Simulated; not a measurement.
# A series on the perovskite structure: LiAuF3, KAuF3, CsAuF3: table of relaxed lattice constants and trends in Python

A script is to give a table of relaxed lattice constants and trends; the system is a series on the perovskite structure: LiAuF3, KAuF3, CsAuF3.

Computed with the Python package of the program. Level of theory: DFT r2SCAN, plane waves, PAW.

### Step 1. The structure

LiAuF3 Pm-3m: It takes space group Pm-3m (No. 221, cubic). The conventional cell has a = 3.580 Å, b = 3.580 Å, c = 3.580 Å, α = 90.00°, β = 90.00°, γ = 90.00°. Around Li (site symmetry m-3m) lie 12 F at 2.53 Å. Au (site symmetry m-3m) is surrounded by 6 F at 1.79 Å. Around F (site symmetry 4/mmm) lie 2 Au at 1.79 Å and 4 Li at 2.53 Å.

KAuF3 Pm-3m: The structure is cubic, space group Pm-3m (No. 221). The conventional cell has a = 4.250 Å, b = 4.250 Å, c = 4.250 Å, α = 90.00°, β = 90.00°, γ = 90.00°. Around K (site symmetry m-3m) lie 12 F at 3.01 Å. Au (site symmetry m-3m) is surrounded by 6 F at 2.12 Å. F (site symmetry 4/mmm) is surrounded by 2 Au at 2.12 Å and 4 K at 3.01 Å.

CsAuF3 Pm-3m: Symmetry: Pm-3m, No. 221, cubic system. Conventional cell: a = 4.570 Å, b = 4.570 Å, c = 4.570 Å, α = 90.00°, β = 90.00°, γ = 90.00°. Around Cs (site symmetry m-3m) lie 12 F at 3.23 Å. Around Au (site symmetry m-3m) lie 6 F at 2.28 to 2.29 Å. Around F (site symmetry 4/mmm) lie 2 Au at 2.29 Å and 4 Cs at 3.23 Å.

The script holds or builds the structure itself.

### Step 2. The code

series_liauf3.py

```python
"""Element substitution on the perovskite prototype."""

import warnings

import dft as az
import numpy as np


def perovskite(a_site, b_site, x_site, a):
    return (
        az.Lattice.cubic(a)
        .space_group(221)
        .atom(a_site, (0, 0, 0))
        .atom(b_site, (0.5, 0.5, 0.5))
        .atom(x_site, (0.5, 0.5, 0))
    )


def compute(name, crystal, relax=True):
    calc = (
        crystal.calculation()
        .accuracy("medium")
        .scf(max_iterations=80)
        .functional(az.Functional.R2SCAN)
        .initial_density(normalization="cell")
        .eigensolver("davidson", mixed_precision=False)
        .basis(300, xc_grid=2)
        .kpoints(spacing=0.39)
        .occupations("cold", width=0.05)
        .stress()
        .band_table()
    )
    if relax:
        calc = calc.relax(force_tolerance=0.02, cell=True)
    return calc.run()

def bulk_modulus(name, outcome, step=0.015):
    # B = -V dP/dV from the pressures of two uniformly scaled cells, atoms held at their fractions
    pressure = []
    for factor in (1 - step, 1.0, 1 + step):
        cell = az.Crystal(lattice=az.Lattice.of(outcome.lattice.cell_ang * factor ** (1 / 3)))
        for site in outcome.report["lattice"]["sites"]:
            cell = cell.atom(site["symbol"], site["position_frac"])
        pressure.append(np.trace(compute(name, cell, relax=False).report["stress_gpa"]) / 3)
    slope, bend = (pressure[0] - pressure[2]) / (2 * step), abs(pressure[0] + pressure[2] - 2 * pressure[1])
    # a jump of mesh or basis between the cells shows as a kink: no modulus then
    return float(slope) if bend < 12 * step**2 * abs(slope) + 0.15 and abs(pressure[1]) < 1.5 else float("nan")

def relaxed_twice(name, crystal):
    # the second pass draws mesh and plane waves anew for the relaxed cell
    first = compute(name, crystal)
    again = az.Crystal(lattice=az.Lattice.of(first.lattice.cell_ang))
    for site in first.report["lattice"]["sites"]:
        again = again.atom(site["symbol"], site["position_frac"])
    return compute(name, again)


def volume_per_atom(outcome):
    return abs(np.linalg.det(outcome.lattice.cell_ang)) / len(outcome.lattice.sites)

# the lattice constants below are starting guesses
warnings.simplefilter("ignore")

phases = {}
phases["LiAuF3"] = perovskite("Li", "Au", "F", 3.58)
phases["KAuF3"] = perovskite("K", "Au", "F", 4.25)
phases["CsAuF3"] = perovskite("Cs", "Au", "F", 4.57)

done = {}
for name, crystal in phases.items():
    try:
        done[name] = relaxed_twice(name, crystal)
    except az.NonConvergedError as error:
        print(name, "did not converge:", str(error)[:120])

rows = [(name, float(np.linalg.norm(o.lattice.cell_ang[0])), volume_per_atom(o), bulk_modulus(name, o)) for name, o in done.items()]
print("| compound | a (A) | V (A^3/atom) | B (GPa) |")
print("| --- | --- | --- | --- |")
for row in rows:
    print(f"| {row[0]} | {row[1]:.3f} | {row[2]:.3f} | {row[3]:.0f} |")
```

### Step 3. The input behind the calls

The engine receives this input (first run):

```yaml
crystal:
  lattice:
    bravais: cubic
    a: 3.58
  space_group: 221
  atoms:
    - { symbol: Li, position: [0.0, 0.0, 0.0] }
    - { symbol: Au, position: [0.5, 0.5, 0.5] }
    - { symbol: F, position: [0.5, 0.5, 0.0] }
accuracy: medium
basis:
  ecutwfc: 300.0
  xc_grid: 2
kpoints:
  mp_grid:
    kspacing: 0.39
hamiltonian:
  xc: r2scan
scf:
  max_iter: 80
  occupations:
    method: cold
    width: 0.05
  eigensolver:
    kind: davidson
    mixed_precision: false
  initial_density:
    normalization: cell
relax:
  f_tol: 0.02
  cell: {}
output:
  stress: true
  eigenvalues: true
```

### Step 4. Launch

The run is started by

```bash
$ python series_liauf3.py
```

Standard output:

```text
| compound | a (A) | V (A^3/atom) | B (GPa) |
| --- | --- | --- | --- |
| LiAuF3 | 4.385 | 16.863 | 70 |
| KAuF3 | 4.414 | 17.202 | 64 |
| CsAuF3 | 4.493 | 18.144 | 65 |
```

Wall time 3.6 min (1 thread of Arm Neoverse V1, shared host); peak memory 0.43 GiB.

### Step 5. Run by run

The 15 runs, in the order started:

| run | kind of run | system | energy (eV/atom) | final volume (Å³/atom) | pressure (GPa) | SCF cycles in all | CPU time (s) |
| --- | --- | --- | --- | --- | --- | --- | --- |
| 1 | relaxation | LiAuF3 (5 atoms) | -3158.8605 | 16.83 | 0.04 | 220 | 60 |
| 2 | relaxation | LiAuF3 (5 atoms) | -3158.8419 | 16.86 | 0.04 | 47 | 17 |
| 3 | relaxation | KAuF3 (5 atoms) | -3426.6664 | 17.20 | 0.03 | 135 | 49 |
| 4 | relaxation | KAuF3 (5 atoms) | -3426.6664 | 17.20 | 0.03 | 14 | 5.3 |
| 5 | relaxation | CsAuF3 (5 atoms) | -4255.4234 | 18.14 | -0.03 | 114 | 48 |
| 6 | relaxation | CsAuF3 (5 atoms) | -4255.4234 | 18.14 | -0.03 | 15 | 6.2 |
| 7 | single point | LiAuF3 (5 atoms) | -3158.8427 | 16.61 | 1.21 | 8 | 2.7 |
| 8 | single point | LiAuF3 (5 atoms) | -3158.8419 | 16.86 | 0.04 | 8 | 2.5 |
| 9 | single point | LiAuF3 (5 atoms) | -3158.8393 | 17.12 | -0.89 | 8 | 2.5 |
| 10 | single point | KAuF3 (5 atoms) | -3426.6654 | 16.94 | 1.08 | 9 | 3.1 |
| 11 | single point | KAuF3 (5 atoms) | -3426.6664 | 17.20 | 0.03 | 9 | 3 |
| 12 | single point | KAuF3 (5 atoms) | -3426.6626 | 17.46 | -0.84 | 9 | 3.1 |
| 13 | single point | CsAuF3 (5 atoms) | -4255.4217 | 17.87 | 1.01 | 9 | 3.3 |
| 14 | single point | CsAuF3 (5 atoms) | -4255.4234 | 18.14 | -0.03 | 9 | 3.3 |
| 15 | single point | CsAuF3 (5 atoms) | -4255.4250 | 18.42 | -0.93 | 9 | 3.2 |

Energies are free energies F = E - TS of the smeared occupations. Totals carry meaning only in balanced differences at one level of theory.

### Step 6. Path of the relaxation of run 2

Step by step:

```csv
step,energy from step 1 (eV/cell),largest force component (eV/Å),pressure (GPa),volume (Å³)
1,0.0000,0.0000,0.18,84.17
2,0.0324,0.0000,-0.33,84.37
3,0.0111,0.0000,0.00,84.24
4,-0.0142,0.0000,0.10,84.24
5,-0.0081,0.0000,0.03,84.28
6,-0.0081,0.0000,0.07,84.28
7,-0.0019,0.0000,0.02,84.31
8,-0.0019,0.0000,0.04,84.31
```

Step 1 is the start. Steps 4, 6, 8 each repeat the geometry before them on a plane-wave basis chosen anew, so the energy can jump there without any move. Step 2 was tried and not accepted. The walk judges its steps with a correction for the finite basis (Pulay term) that this column leaves out, so accepted steps can climb here and lower ones be refused. The cutoff lies under the recommended one, as the log warns, so the cell and pressures carry a basis error.

|  | before | after | change |
| --- | --- | --- | --- |
| a (Å) | 4.382 | 4.385 | +0.1 % |
| b (Å) | 4.382 | 4.385 | +0.1 % |
| c (Å) | 4.382 | 4.385 | +0.1 % |
| volume (Å³/atom) | 16.83 | 16.86 | +0.2 % |
| shortest distance (Å) | 2.191 | 2.192 | +0.1 % |
| space group (0.01 Å) | Pm-3m | Pm-3m | same |

Forces and stress were held to the start's 48 operations: a distortion of lower symmetry was not tested.

### Step 7. Path of the relaxation of run 6

Relaxation path:

| step | energy from step 1 (eV/cell) | largest force component (eV/Å) | pressure (GPa) | volume (Å³) |
| --- | --- | --- | --- | --- |
| 1 | 0.0000 | 0.0000 | -0.03 | 90.72 |
| 2 | 0.0000 | 0.0000 | -0.03 | 90.72 |

Step 1 is the start. Step 2 repeats the geometry before it on a plane-wave basis chosen anew for that cell, so its energy need not be comparable with the rows above. The cutoff lies under the recommended one, as the log warns, so the cell and pressures carry a basis error.

|  | before | after | change |
| --- | --- | --- | --- |
| a (Å) | 4.493 | 4.493 | 0.0 % |
| b (Å) | 4.493 | 4.493 | 0.0 % |
| c (Å) | 4.493 | 4.493 | 0.0 % |
| volume (Å³/atom) | 18.14 | 18.14 | 0.0 % |
| shortest distance (Å) | 2.247 | 2.247 | 0.0 % |
| space group (0.01 Å) | Pm-3m | Pm-3m | same |

The run keeps the 48 symmetry operations of the start, so it could not have lowered the symmetry.

### Step 8. Summary of results

```
                                   quantity                 value
                              runs compared                    15
LiAuF3 (run 1): relaxed volume, space group  16.83 Å³/atom, Pm-3m
LiAuF3 (run 2): relaxed volume, space group  16.86 Å³/atom, Pm-3m
 KAuF3 (run 3): relaxed volume, space group  17.20 Å³/atom, Pm-3m
 KAuF3 (run 4): relaxed volume, space group  17.20 Å³/atom, Pm-3m
CsAuF3 (run 5): relaxed volume, space group  18.14 Å³/atom, Pm-3m
CsAuF3 (run 6): relaxed volume, space group  18.14 Å³/atom, Pm-3m
```

**Reading.** Runs 1, 2, 3, 4, 5, 6, 7, 8 and more: each has a cutoff under the recommended one, so what rests on them isn't a property of the system. From smallest to largest: LiAuF3 (16.86 Å³), KAuF3 (17.20 Å³) and CsAuF3 (18.14 Å³). The largest is 8 % above the smallest. Reading the output:
- The cutoff lies under the one recommended for these potentials.
- A cell here holds an odd number of electrons and is run without spin, so a magnetic state may lie lower.
- Under the recommended cutoff a pressure can be off by several GPa, even in sign.
- For the metals among these cells the mesh is coarse, so their volumes and pressures are rough.
- The bulk modulus is taken at fixed shape and positions, an upper value where these are free.
- Pressure is positive in compression.
- Spin-orbit coupling, which matters for elements this heavy, is left out.
- The cells are built on a prototype by substitution; a member may or may not take this structure in nature. Whether this is the phase that is stable at ambient conditions was not tested.
